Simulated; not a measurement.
**C4H5N ((Z)-2-Butenenitrile) at HF/3-21G**

Aim: the electronic atomisation energy of C4H5N ((Z)-2-Butenenitrile) at HF/3-21G, from 4 runs. 

Program for the calculation: unnamed code.

39 further runs of the same task are left out: 39 set aside as unsound or not needed. Runs told in other sessions of the task aren't counted.

### 1 Starting point

C4H5N: 10 atoms, total charge 0, spin state singlet. SMILES: `C/C=C\C#N`. The shape is that of a PBE0-D4/def2-TZVP optimisation.

Bond lengths: C1–C2 1.482 Å, C2–C3 1.335 Å, C3–C4 1.422 Å, C4–N5 1.153 Å, C1–H6 1.090 Å, C1–H7 1.094 Å, C1–H8 1.094 Å, C2–H9 1.087 Å, C3–H10 1.084 Å. Some angles: C1–C2–C3 125.9°, C2–C3–C4 122.8°, C3–C4–N5 179.4°, C1–C2–H9 117.0°, C3–C2–H9 117.1°, C2–C1–H6 112.1°, C2–C1–H7 110.3°, C2–C1–H8 110.3°, C2–C3–H10 121.1°, C4–C3–H10 116.1°.

### 2 A single-point energy at HF/3-21G

job.yaml reads:

```yaml
crystal:
  periodic: [false, false, false]
  atoms:
    - {symbol: C, position_ang: [-0.874350, -0.903410, 0.329390]}
    - {symbol: C, position_ang: [0.499540, -0.370780, 0.490720]}
    - {symbol: C, position_ang: [1.000340, 0.703190, -0.123930]}
    - {symbol: C, position_ang: [0.245920, 1.488860, -1.037750]}
    - {symbol: "N", position_ang: [-0.355550, 2.133460, -1.780250]}
    - {symbol: H, position_ang: [-1.464900, -0.309790, -0.368830]}
    - {symbol: H, position_ang: [-0.841030, -1.937140, -0.028320]}
    - {symbol: H, position_ang: [-1.388710, -0.925420, 1.295110]}
    - {symbol: H, position_ang: [1.158350, -0.903380, 1.171210]}
    - {symbol: H, position_ang: [2.020400, 1.024390, 0.052650]}
basis:
  gaussian: {orbitals: 3-21G.json}
hamiltonian: {xc: hf}
accuracy: high
output: {orbitals: {seedname: orbitals}}
```

The basis set 3-21G is read from a file made from the Basis Set Exchange's data (not shown).

The run is started by

```console
$ dft run job.yaml --threads 1 --pin off --max-ram 3480MiB --events-out events.jsonl --progress --plain --runs-dir runs
```

Output:

```text
Warning: RAYON_NUM_THREADS=1 ignored (pool sized by the plan → 1); use --threads N
Functional definition: HF
  name "HF"
  exchange = exact_x
  correlation = 0
1343 factors; integrals over basis functions are off by at most 8.0e-9 eV
mean field evaluation 1: about -5646.9714 eV, gradient 3.2e1 eV
mean field evaluation 2: about -5647.4154 eV, gradient 3.2e1 eV
mean field evaluation 4: about -5650.2278 eV, gradient 4.2e0 eV
mean field evaluation 8: about -5650.2957 eV, gradient 1.1e-1 eV
mean field evaluation 16: about -5650.2958 eV, gradient 1.4e-8 eV
mean field -5650.29577605 eV, -207.6445398619 hartree, gradient 1.4e-8 eV, S^2 0.000000; 0 other end points of the search recorded, 0 dependent functions left out
reference -5650.29577605 eV, -207.6445398619 hartree; 18, 18 occupied and 37, 37 virtual orbitals, 1343 factors
Total energy: -5650.29577605 eV, -207.6445398619 hartree
```

Wall time 0.74 s (1 thread of Arm Neoverse V1, shared host); peak memory 0.12 GiB.

### 3 The C atom at the same level

job.yaml reads:

```yaml
basis:
  gaussian: {orbitals: 3-21G.json}
crystal:
  periodic: [false, false, false]
  atoms:
    - {symbol: C, position_ang: [0.000000, 0.000000, 0.000000]}
magnetization: {spin_polarized: true, initial_magnetization: 2}
hamiltonian: {xc: hf}
accuracy: high
```

The basis set 3-21G is read from a file made from the Basis Set Exchange's data (not shown).

Run the same way, it converges to -37.48107 Eh (log not shown).

### 4 The H atom at the same level

input.yaml reads:

```yaml
crystal:
  periodic: [false, false, false]
  atoms:
    - {symbol: H, position_ang: [0.000000, 0.000000, 0.000000]}
basis:
  gaussian: {orbitals: 3-21G.json}
magnetization: {spin_polarized: true, initial_magnetization: 1}
hamiltonian: {xc: hf}
accuracy: high
```

The basis set 3-21G is read from a file made from the Basis Set Exchange's data (not shown).

Run the same way, it converges to -0.49620 Eh (log not shown).

### 5 The N atom, same level

run.yaml reads:

```yaml
crystal:
  periodic: [false, false, false]
  atoms:
    - {symbol: N, position_ang: [0.000000, 0.000000, 0.000000]}
basis:
  gaussian: {orbitals: 3-21G.json}
magnetization: {spin_polarized: true, initial_magnetization: 3}
hamiltonian: {xc: hf}
accuracy: high
```

The basis set 3-21G is read from a file made from the Basis Set Exchange's data (not shown).

Run the same way, it converges to -54.10539 Eh (log not shown).

### 6 Outcome

Level: HF/3-21G.

```
                     quantity          value
       molecule: total energy  -207.64454 Eh
        molecule: HOMO energy      -10.21 eV
        molecule: LUMO energy        3.01 eV
      molecule: HOMO–LUMO gap       13.22 eV
         C atom: total energy   -37.48107 Eh
                 C atom: ⟨S²⟩          2.001
         H atom: total energy    -0.49620 Eh
                 H atom: ⟨S²⟩          0.750
         N atom: total energy   -54.10539 Eh
                 N atom: ⟨S²⟩          3.752
electronic atomisation energy      30.854 eV
```

What this shows: Taking the molecule apart into free atoms costs 30.85 eV (712 kcal/mol), before zero-point energy and without spin-orbit coupling. Hartree–Fock lacks the correlation of the bonding pairs, which as a rule makes this value much too low; in minimal bases other errors can mask that. The basis has no polarisation functions, which makes bonds too weak.
